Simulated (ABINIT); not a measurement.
Crystal: RhN.

```
Rh N
1.0
     2.66640    0.00000    0.00000
     0.00000    2.66640    0.00000
     0.00000    0.00000    2.66640
Rh N
1 1
Cartesian
  0.0000 0.0000 0.0000
  1.3332 1.3332 1.3332
```

The cell comes from a database or a generator and needn't be the stable form of this composition.

Program: ABINIT 10.8.3 (patched build). Alike in all runs: task single point; spin collinear, ferromagnetic start; cell as given; k mesh 7 × 7 × 7; cutoff (eV) 707; smearing gaussian 0.05 eV.

Question: Order these runs on this cell by their pressure, lowest first.
A. level r2SCAN+U; potentials or basis JTH PAW PBE v2.0; U Rh d U = 6 eV
B. level LDA+U; potentials or basis JTH PAW LDA v2.0; U Rh d U = 8 eV
C. level r2SCAN+U; potentials or basis JTH PAW PBE v2.0; U Rh d U = 1 eV

Answer: C (13.9 GPa), B (25.4 GPa), A (45.0 GPa).

Caveats: the PAW data sets were made with another functional, which shifts forces and pressure a little (some runs); the moment fell far below its start of 4 μB, so a state of higher moment may lie lower in energy (some runs); the pressure on the cell as given is tens of GPa (some runs).

Runs at the PBE level aren't shown here.

Wall times with 2 atoms in the input: LDA+U single point, 65 s; r2SCAN+U single point (2 runs), 95 s to 3.1 min each. They ran on one thread of Arm Neoverse V2. Launch command: `abinit run.abi > log 2>&1`. The times give a sense of scale, and aren't a controlled comparison. The hosts were shared, so the times are rough.
